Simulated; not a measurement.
# CH5GeNSe: atomisation energy, by script

How much energy holds CH5GeNSe together? A script is to give an atomisation energy; the system is CH5GeNSe.

All numbers are computed with an electronic-structure code through its Python package. Level of theory: B3LYP/cc-pVDZ.

## 1. The system

Bond lengths: C1–N2 1.409 Å, N2–Ge3 1.855 Å, C1–Se4 1.923 Å, Ge3–Se4 2.210 Å, C1–H5 1.143 Å, C1–H6 1.169 Å, N2–H7 1.067 Å, Ge3–H8 1.544 Å, Ge3–H9 1.614 Å. Angles (14 of 16 angles, heavy atoms first): C1–N2–Ge3 97.6°, N2–C1–Se4 106.8°, N2–Ge3–Se4 82.5°, C1–Se4–Ge3 73.1°, C1–N2–H7 110.0°, Ge3–N2–H7 107.4°, N2–C1–H5 112.8°, N2–C1–H6 113.5°, Se4–C1–H5 109.3°, Se4–C1–H6 108.4°, N2–Ge3–H8 110.2°, N2–Ge3–H9 110.4°, Se4–Ge3–H8 116.2°, Se4–Ge3–H9 113.6°.

The script holds or builds the structure itself.

## 2. Script

run_tae.py

```python
from collections import Counter

import dft

BASIS_SET = "cc-pVDZ"
XC = "B3LYP"


def total_energy(molecule, charge=0, unpaired=0):
    calc = (
        molecule.calculation()
        .basis(gaussian=BASIS_SET)
        .functional(XC)
    )
    if charge:
        calc = calc.charge(charge)
    if unpaired:
        calc = calc.spin("collinear", total=unpaired)
    return calc.run(threads=1, pin="off").report["free_energy_ev"]

GEOMETRY = """
C    -0.36060    0.83130   -0.74290
N     0.84510    0.22280   -0.34100
Ge    0.10350   -1.13720    0.68010
Se   -1.78530   -0.14240    0.10650
H    -0.51200    0.81080   -1.87560
H    -0.44340    1.95440   -0.42820
H     1.37490    0.86710    0.32370
H     0.37910   -2.50730    0.02360
H     0.48730   -0.94590    2.23660
"""

molecule = dft.Crystal.molecule()
for line in GEOMETRY.strip().splitlines():
    symbol, *xyz = line.split()
    molecule = molecule.atom(symbol, [float(v) for v in xyz])

unpaired = {"C": 2, "N": 3, "Ge": 2, "Se": 2, "H": 1}
counts = Counter(site.symbol for site in molecule.cartesian_sites)
atom_energy = {s: total_energy(dft.Crystal.molecule().atom(s, (0, 0, 0)), 0, unpaired[s]) for s in counts}
whole = total_energy(molecule, 0, 0)
for s, e in atom_energy.items():
    print(f"{s:2s} x{counts[s]}  {e:14.5f} eV")
print(f"CH5GeNSe: {whole:.5f} eV")
split = sum(counts[s] * e for s, e in atom_energy.items()) - whole
print(f"atomisation energy (no zero-point term): {split:.3f} eV, {split / sum(counts.values()):.3f} eV an atom")
```

## 3. The input behind the calls

The package turns the script's settings into the engine's input (first run):

```yaml
crystal:
  periodic: [false, false, false]
  atoms:
    - { symbol: C, position_ang: [0.0, 0.0, 0.0] }
basis:
  gaussian:
    orbitals: cc-pVDZ
hamiltonian:
  xc: b3lyp
magnetization:
  spin_polarized: true
  initial_magnetization: 2.0
```

## 4. Launch

On the command line:

```bash
$ python run_tae.py
```

Log:

```text
C  x1     -1030.00471 eV
N  x1     -1485.44608 eV
Ge x1    -56516.33989 eV
Se x1    -65348.07587 eV
H  x5       -13.63992 eV
CH5GeNSe: -124476.18190 eV
atomisation energy (no zero-point term): 28.116 eV, 3.124 eV an atom
```

Wall time 8.3 s (1 thread of Arm Neoverse V1, shared host); peak memory 0.34 GiB.

## 5. Inputs of later runs

The engine's inputs for some of the other runs:

Run 4, against run 1:

```diff
@@ -4 +4 @@
-    - { symbol: C, position_ang: [0.0, 0.0, 0.0] }
+    - { symbol: Se, position_ang: [0.0, 0.0, 0.0] }
```

Run 5, against run 1:

```diff
@@ -4 +4 @@
-    - { symbol: C, position_ang: [0.0, 0.0, 0.0] }
+    - { symbol: H, position_ang: [0.0, 0.0, 0.0] }
@@ -12 +12 @@
-  initial_magnetization: 2.0
+  initial_magnetization: 1.0
```

Run 6, against run 1:

```diff
@@ -4 +4,9 @@
-    - { symbol: C, position_ang: [0.0, 0.0, 0.0] }
+    - { symbol: C, position_ang: [-0.3606, 0.8313, -0.7429] }
+    - { symbol: "N", position_ang: [0.8451, 0.2228, -0.341] }
+    - { symbol: Ge, position_ang: [0.1035, -1.1372, 0.6801] }
+    - { symbol: Se, position_ang: [-1.7853, -0.1424, 0.1065] }
+    - { symbol: H, position_ang: [-0.512, 0.8108, -1.8756] }
+    - { symbol: H, position_ang: [-0.4434, 1.9544, -0.4282] }
+    - { symbol: H, position_ang: [1.3749, 0.8671, 0.3237] }
+    - { symbol: H, position_ang: [0.3791, -2.5073, 0.0236] }
+    - { symbol: H, position_ang: [0.4873, -0.9459, 2.2366] }
@@ -10,3 +17,0 @@
-magnetization:
-  spin_polarized: true
-  initial_magnetization: 2.0
```

Lines on the test bed's own set-up are left out of the output.

## 6. The engine's runs

The 6 runs, in the order started:

```
run    system  unpaired or total moment   energy (eV)  <S²>  SCF cycles  CPU time (s)
  1         C                         2    -1030.0047  2.00          10          0.12
  2         N                         3    -1485.4461  3.75          11          0.12
  3        Ge                         2   -56516.3399  2.00          21          0.56
  4        Se                         2   -65348.0759  2.00          25          0.61
  5         H                         1      -13.6399  0.75           6          0.05
  6  CH5GeNSe                   not set  -124476.1819  0.00          17           6.4
```

Totals carry meaning only in balanced differences at one level of theory.

## 7. Summary of results

| quantity | value |
| --- | --- |
| atomisation energy, no zero point | 28.116 eV |
| runs compared | 6 |

**Reading.** Zero-point motion and spin-orbit terms of the atoms are left out, and both would lower it. 28.116 eV from the electronic energies, without the zero-point term. Caveats:
- The geometry is a force-field or estimated start, not a minimum of this method, and the basis set is short of its limit. All parts are taken at fixed geometry, without zero-point energy.
- b3lyp holds the VWN-RPA fit, as in Gaussian; the form of ORCA and Turbomole is b3lyp5.
- The spin-orbit lowering of heavy atoms is left out.
